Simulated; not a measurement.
# C4H9Br (1-bromobutane): wB97X/6-31G(d) (spherical functions)

Aim: the energy change on altering one bond length of C4H9Br (1-bromobutane) at wB97X/6-31G* (spherical functions), from 2 runs. 

The calculation is run with an electronic-structure code.

42 further runs of the same task are left out: 42 set aside as unsound or not needed. Runs told in other sessions of the task aren't counted.

## 1. The molecule

C4H9Br: 14 atoms, total charge 0, spin state singlet. SMILES: `CCCCBr`. The coordinates come from a PBE0-D4/def2-TZVP relaxation. This is one conformer, not always the lowest.

Bond lengths: C1–C2 1.518 Å, C2–C3 1.519 Å, C3–C4 1.509 Å, C4–Br5 1.953 Å, C1–H6 1.094 Å, C1–H7 1.093 Å, C1–H8 1.092 Å, C2–H9 1.094 Å, C2–H10 1.096 Å, C3–H11 1.095 Å, C3–H12 1.099 Å, C4–H13 1.089 Å, C4–H14 1.088 Å. Some angles: C1–C2–C3 112.5°, C2–C3–C4 114.6°, C3–C4–Br5 112.5°, C1–C2–H9 109.9°, C1–C2–H10 109.8°, C3–C2–H9 109.1°, C3–C2–H10 109.1°, C2–C1–H6 111.4°, C2–C1–H7 111.1°, C2–C1–H8 111.4°.

## 2. A single-point energy at wB97X/6-31G(d) (spherical functions)

Contents of input.yaml:

```yaml
basis:
  gaussian:
    orbitals: 6-31G_st_-spherical.json
crystal:
  periodic: [false, false, false]
  atoms:
    - {symbol: C, position_ang: [-1.516500, 0.760050, 0.991960]}
    - {symbol: C, position_ang: [-0.650650, 0.363290, -0.190420]}
    - {symbol: C, position_ang: [0.578470, -0.424140, 0.228600]}
    - {symbol: C, position_ang: [1.459110, -0.870240, -0.912380]}
    - {symbol: Br, position_ang: [2.304120, 0.629030, -1.836590]}
    - {symbol: H, position_ang: [-1.867060, -0.118230, 1.541580]}
    - {symbol: H, position_ang: [-0.959630, 1.387090, 1.693700]}
    - {symbol: H, position_ang: [-2.395290, 1.322980, 0.670930]}
    - {symbol: H, position_ang: [-0.334750, 1.256960, -0.736500]}
    - {symbol: H, position_ang: [-1.237300, -0.236170, -0.896350]}
    - {symbol: H, position_ang: [1.172270, 0.156930, 0.941720]}
    - {symbol: H, position_ang: [0.263390, -1.333560, 0.758370]}
    - {symbol: H, position_ang: [0.898830, -1.401790, -1.680720]}
    - {symbol: H, position_ang: [2.285010, -1.492170, -0.573910]}
hamiltonian:
  xc: {name: wB97X}
accuracy: high
output: {orbitals: {seedname: orbitals}}
```

The basis set 6-31G* is read from a file made from the Basis Set Exchange's data (not shown).

Command:

```sh
$ dft run input.yaml --threads 1 --pin off --max-ram 3480MiB --events-out events.jsonl --progress --plain --runs-dir runs
```

Standard output:

```text
Warning: RAYON_NUM_THREADS=1 ignored (pool sized by the plan → 1); use --threads N
Functional definition: wB97X
  name "wB97X"
  parameter omega = 0.3/bohr
  parameter cx = 0.157706
  parameter cx1 = 0.726479
  parameter cx2 = 1.04760
  parameter cx3 = -5.70635
  parameter cx4 = 13.2794
  parameter css1 = -4.33879
  parameter css2 = 18.2308
  parameter css3 = -31.7430
  parameter css4 = 17.2901
  parameter cos1 = 2.37031
  parameter cos2 = -11.3995
  parameter cos3 = 6.58405
  parameter cos4 = -3.78132
  exchange = spin_sum(e_x_unif_sr(omega)*poly(b97_u_x, 1 - cx, cx1, cx2, cx3, cx4)) + cx*exact_x_sr(omega)
      + exact_x_lr(omega)
  correlation = spin_sum(e_c_pw_same_spin*poly(b97_u_same, 1, css1, css2, css3, css4))
      + integral(e_c_pw_opposite_spin*poly(b97_u_opposite, 1, cos1, cos2, cos3, cos4))
2548 factors; integrals over basis functions are off by at most 1.3e-8 eV
416 factors; integrals over basis functions are off by at most 2.1e-9 eV
mean field evaluation 1: about -74330.7422 eV, gradient 2.9e1 eV
mean field evaluation 2: about -74331.9727 eV, gradient 1.9e1 eV
mean field evaluation 4: about -74332.7774 eV, gradient 5.2e-1 eV
mean field evaluation 8: about -74332.9946 eV, gradient 9.0e-2 eV
mean field evaluation 16: about -74332.9946 eV, gradient 2.8e-5 eV
mean field -74332.99462519 eV, -2731.6871677624 hartree, gradient 5.7e-8 eV, S^2 0.000000; 0 other end points of the search recorded, 0 dependent functions left out
reference -74332.99462261 eV, -2731.6871676676 hartree; 34, 34 occupied and 72, 72 virtual orbitals, 2548 factors
Total energy: -74332.99462261 eV, -2731.6871676676 hartree
```

Run time: 27 s. Hardware: 1 thread of Intel Xeon 6975P-C (Granite Rapids), shared host; peak memory 0.79 GiB.

## 3. The distorted shape, same level

Contents of in.yaml:

```yaml
basis:
  gaussian: {orbitals: 6-31G_st_-spherical.json}
crystal:
  periodic: [false, false, false]
  atoms:
    - symbol: C
      position_ang: [-1.077132, 0.478603, 1.152465]
    - symbol: C
      position_ang: [-0.211282, 0.081843, -0.029915]
    - symbol: C
      position_ang: [1.017838, -0.705587, 0.389105]
    - symbol: C
      position_ang: [1.898478, -1.151687, -0.751875]
    - symbol: Br
      position_ang: [2.743488, 0.347583, -1.676085]
    - symbol: H
      position_ang: [-1.427692, -0.399677, 1.702085]
    - symbol: H
      position_ang: [-0.520262, 1.105643, 1.854205]
    - symbol: H
      position_ang: [-2.395290, 1.322980, 0.670930]
    - symbol: H
      position_ang: [0.104618, 0.975513, -0.575995]
    - symbol: H
      position_ang: [-0.797932, -0.517617, -0.735845]
    - symbol: H
      position_ang: [1.611638, -0.124517, 1.102225]
    - symbol: H
      position_ang: [0.702758, -1.615007, 0.918875]
    - symbol: H
      position_ang: [1.338198, -1.683237, -1.520215]
    - symbol: H
      position_ang: [2.724378, -1.773617, -0.413405]
hamiltonian: {xc: {name: wB97X}}
accuracy: high
output: {orbitals: {seedname: orbitals}}
```

The basis set 6-31G* is read from a file made from the Basis Set Exchange's data (not shown).

Command:

```sh
$ dft run in.yaml --threads 1 --pin off --max-ram 3480MiB --events-out events.jsonl --progress --plain --runs-dir runs
```

Standard output, shortened:

```text
Warning: RAYON_NUM_THREADS=1 ignored (pool sized by the plan → 1); use --threads N
[... 2 set-up lines as earlier in the session ...]
[...]
      + exact_x_lr(omega)
[...]
      + integral(e_c_pw_opposite_spin*poly(b97_u_opposite, 1, cos1, cos2, cos3, cos4))
2554 factors; integrals over basis functions are off by at most 1.0e-8 eV
428 factors; integrals over basis functions are off by at most 2.2e-9 eV
[...]
mean field -74330.88738157 eV, -2731.6097279877 hartree, gradient 6.0e-8 eV, S^2 0.000000; 0 other end points of the search recorded, 0 dependent functions left out
reference -74330.88737891 eV, -2731.6097278900 hartree; 34, 34 occupied and 72, 72 virtual orbitals, 2554 factors
Total energy: -74330.88737891 eV, -2731.6097278900 hartree
```

It took 25 s on 1 thread of Intel Xeon 6975P-C (Granite Rapids), shared host; peak memory 0.78 GiB.

## 4. Summary of results

Level: wB97X/6-31G* (spherical functions).

```
                                                         quantity           value
                                        first shape: total energy  -2731.68717 Eh
                                         first shape: HOMO energy       -10.05 eV
                                         first shape: LUMO energy         2.67 eV
                                       first shape: HOMO–LUMO gap        12.72 eV
                                    distorted shape: total energy  -2731.60973 Eh
                                     distorted shape: HOMO energy       -10.11 eV
                                     distorted shape: LUMO energy         2.57 eV
                                   distorted shape: HOMO–LUMO gap        12.67 eV
energy change with the C1–H8 bond stretched from 1.092 to 1.638 Å        2.107 eV
```

With the C1–H8 bond stretched from 1.092 to 1.638 Å the energy rises by 2.11 eV (49 kcal/mol). The first shape isn't relaxed at this level, so the change isn't measured from a minimum.
